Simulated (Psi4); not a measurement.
**B2H2F2 (SMILES BB(F)F) at B2PLYP/def2-TZVPD (density fitting, density fitting for correlation, sweep point 4)**

What is the vertical singlet–triplet gap of B2H2F2 at B2PLYP/def2-TZVPD (density fitting, density fitting for correlation, sweep point 4)? The job is set up through a Python script.

The calculation is run with Psi4 1.11.

4 further runs of the same task are left out: 4 set aside as unsound or not needed.

### Step 1. The molecule

B2H2F2: 6 atoms, total charge 0, spin state singlet. SMILES: `BB(F)F`. The coordinates come from a GFN2-xTB relaxation.

Bond lengths: B1–B2 1.666 Å, B2–F3 1.327 Å, B2–F4 1.326 Å, B1–H5 1.168 Å, B1–H6 1.168 Å. Angles: B1–B2–F3 124.1°, B1–B2–F4 124.5°, F3–B2–F4 111.4°, B2–B1–H5 121.9°, B2–B1–H6 121.9°, H5–B1–H6 116.2°.

### Step 2. The energy at B2PLYP/def2-TZVPD (density fitting, density fitting for correlation, sweep point 4)

Contents of run.py:

```python
import psi4

psi4.set_memory(1600000000)
psi4.set_num_threads(1)
psi4.set_output_file('run.log', False)

molecule = psi4.geometry("""
0 1
B     -0.384060     0.723310    -0.312960
B      0.345050    -0.650110     0.286370
F      0.646000    -1.713150    -0.448520
F      0.700630    -0.821130     1.551970
H     -1.545580     0.840870    -0.348270
H      0.237960     1.620200    -0.728600
symmetry c1
""")

psi4.set_options({
    'reference': 'rks',
    'puream': True,
    'scf_type': 'df',
    'num_frozen_docc': 4,
    'dft_radial_points': 50,
    'dft_spherical_points': 194,
})

E = psi4.energy('b2plyp/def2-TZVPD')
print('E =', round(E, 9))
```

Started as:

```console
$ python run.py
```

run.log:

```text
[...]
  Running in c1 symmetry.
[...]
  Nuclear repulsion =   93.948527783027771
[...]
  Multiplicity = 1
[...]
  Nalpha       = 15
  Nbeta        = 15
[...]
    Number of basis functions: 172
[...]
   @DF-RKS iter   1:  -250.32448996131845   -9.21517e-01   2.67712e-03 ADIIS/DIIS
[...]
   @DF-RKS iter   7:  -250.39753775777370   -2.55145e-08   5.98901e-07 DIIS
[...]
    Orbital Energies [Eh]
    ---------------------
    Doubly Occupied:
       1A    -25.372300     2A    -25.371894     3A     -7.201338
       4A     -7.125577     5A     -1.409527     6A     -1.372128
       7A     -0.689771     8A     -0.638806     9A     -0.624860
      10A     -0.585156    11A     -0.565439    12A     -0.528810
      13A     -0.513344    14A     -0.437976    15A     -0.405980
[...]
  @DF-RKS Final Energy:  -250.39753775777370
   => Energetics <=
    Nuclear Repulsion Energy =             93.9485277830277710
    One-Electron Energy =                -532.7166247394079619
    Two-Electron Energy =                 202.6767930717504669
    DFT Exchange-Correlation Energy =     -14.3062338731439898
    Empirical Dispersion Energy =           0.0000000000000000
    VV10 Nonlocal Energy =                  0.0000000000000000
    Total Energy =                       -250.3975377577737049
[...]
 Multipole Moments:
 ------------------------------------------------------------------------------------
     Multipole            Electronic (a.u.)      Nuclear  (a.u.)        Total (a.u.)
 ------------------------------------------------------------------------------------
 L = 1.  Multiply by 2.5417464519 to convert [e a0] to [Debye]
 Dipole X            :          1.4379832           -1.7215616           -0.2835784
 Dipole Y            :         -2.7061288            3.2402094            0.5340806
 Dipole Z            :          1.1932232           -1.4191869           -0.2259638
 Magnitude           :                                                    0.6455373
[...]
```

Standard output:

```text
E = -250.61706916
```

Run time: 10 s. Hardware: 1 thread of Intel Xeon at 2.70GHz, shared host; peak memory 0.52 GiB.

### Step 3. The triplet at the same level

Contents of run.py:

```python
import psi4

psi4.set_memory(1600000000)
psi4.set_num_threads(1)
psi4.set_output_file('b2f2h2.out', False)

mol = psi4.geometry("""
0 3
B     -0.384060     0.723310    -0.312960
B      0.345050    -0.650110     0.286370
F      0.646000    -1.713150    -0.448520
F      0.700630    -0.821130     1.551970
H     -1.545580     0.840870    -0.348270
H      0.237960     1.620200    -0.728600
symmetry c1
""")

psi4.set_options({
    'basis': 'def2-TZVPD',
    'reference': 'uks',
    'puream': True,
    'scf_type': 'df',
    'num_frozen_docc': 4,
    'dft_radial_points': 50,
    'dft_spherical_points': 194,
    'maxiter': 150,
})

result = psi4.energy('b2plyp')
print(f'b2plyp energy: {result:.10f} Eh')
for k, v in sorted(psi4.core.scalar_variables().items()):
    print(f'{k:45s} {v:18.10f}')
```

Started as:

```console
$ python run.py
```

b2f2h2.out:

```text
[...]
  Running in c1 symmetry.
[...]
  Nuclear repulsion =   93.948527783027771
[...]
  Multiplicity = 3
[...]
  Nalpha       = 16
  Nbeta        = 14
[...]
    Number of basis functions: 172
[...]
   @DF-UKS iter   1:  -250.14782223624152   -7.44849e-01   2.55280e-03 ADIIS/DIIS
[...]
   @DF-UKS iter   9:  -250.22832473809362   -4.07131e-08   4.85877e-07 DIIS
[...]
   @S^2 Observed:                2.006195533E+00
[...]
    Orbital Energies [Eh]
    ---------------------
    Alpha Occupied:
       1A    -25.420178     2A    -25.419634     3A     -7.307215
       4A     -7.108378     5A     -1.456479     6A     -1.418941
       7A     -0.747230     8A     -0.694574     9A     -0.676342
      10A     -0.627189    11A     -0.602208    12A     -0.568683
      13A     -0.556537    14A     -0.476310    15A     -0.443743
      16A     -0.238833
    Alpha Virtual:
      17A     -0.001696    18A      0.016924    19A      0.041526
      20A      0.081272    21A      0.090165    22A      0.095256
      23A      0.104025    24A      0.117937    25A      0.119197
[...]
  @DF-UKS Final Energy:  -250.22832473809362
   => Energetics <=
    Nuclear Repulsion Energy =             93.9485277830277710
    One-Electron Energy =                -531.5602288745583337
    Two-Electron Energy =                 201.6484223633717079
    DFT Exchange-Correlation Energy =     -14.2650460099347605
    Empirical Dispersion Energy =           0.0000000000000000
    VV10 Nonlocal Energy =                  0.0000000000000000
    Total Energy =                       -250.2283247380936189
[...]
 Multipole Moments:
 ------------------------------------------------------------------------------------
     Multipole            Electronic (a.u.)      Nuclear  (a.u.)        Total (a.u.)
 ------------------------------------------------------------------------------------
 L = 1.  Multiply by 2.5417464519 to convert [e a0] to [Debye]
 Dipole X            :          1.7410754           -1.7215616            0.0195138
 Dipole Y            :         -3.2782414            3.2402094           -0.0380321
 Dipole Z            :          1.4377423           -1.4191869            0.0185553
 Magnitude           :                                                    0.0465996
[...]
```

Standard output:

```text
b2plyp energy: -250.4495523799 Eh
B2PLYP DOUBLE-HYBRID CORRECTION ENERGY             -0.2212276418
B2PLYP TOTAL ENERGY                              -250.4495523799
CURRENT ENERGY                                   -250.4495523799
CURRENT REFERENCE ENERGY                         -250.2283247381
DD SOLVATION ENERGY                                 0.0000000000
DFT FUNCTIONAL TOTAL ENERGY                      -250.2283247381
DFT TOTAL ENERGY                                 -250.4495523799
DFT VV10 ENERGY                                     0.0000000000
DFT XC ENERGY                                     -14.2650460099
DOUBLE-HYBRID CORRECTION ENERGY                    -0.2212276418
GRID ELECTRONS ALPHA                               15.9999799199
GRID ELECTRONS BETA                                13.9999969312
GRID ELECTRONS TOTAL                               29.9999768511
NUCLEAR REPULSION ENERGY                           93.9485277830
ONE-ELECTRON ENERGY                              -531.5602288746
PCM POLARIZATION ENERGY                             0.0000000000
PE ENERGY                                           0.0000000000
SCF ITERATION ENERGY                             -250.2283247381
SCF ITERATIONS                                      9.0000000000
SCF TOTAL ENERGY                                 -250.2283247381
TWO-ELECTRON ENERGY                               201.6484223634
XC GRID RADIAL POINTS                              50.0000000000
XC GRID SPHERICAL POINTS                          194.0000000000
XC GRID TOTAL POINTS                            57346.0000000000
```

Wall time 16 s (1 thread of Intel Xeon at 2.70GHz, shared host); peak memory 0.54 GiB.

### Step 4. Outcome

Level: B2PLYP/def2-TZVPD (density fitting, density fitting for correlation, sweep point 4), 4 core orbitals frozen.

| quantity | value |
| --- | --- |
| singlet: total energy | -250.61707 Eh |
| singlet: HOMO energy (SCF part's orbitals) | -11.05 eV |
| singlet: LUMO energy (SCF part's orbitals) | -1.16 eV |
| singlet: HOMO–LUMO gap (SCF part's orbitals) | 9.89 eV |
| triplet: total energy | -250.44955 Eh |
| triplet: HOMO energy (SCF part's orbitals) (highest over α and β) | -6.50 eV |
| triplet: LUMO energy (SCF part's orbitals) (lowest over α and β) | -5.58 eV |
| triplet: ⟨S²⟩ | 2.006 |
| vertical energy of the triplet above the singlet | 4.558 eV |

What this shows: At this shape the triplet lies 4.56 eV (105 kcal/mol) above the singlet.
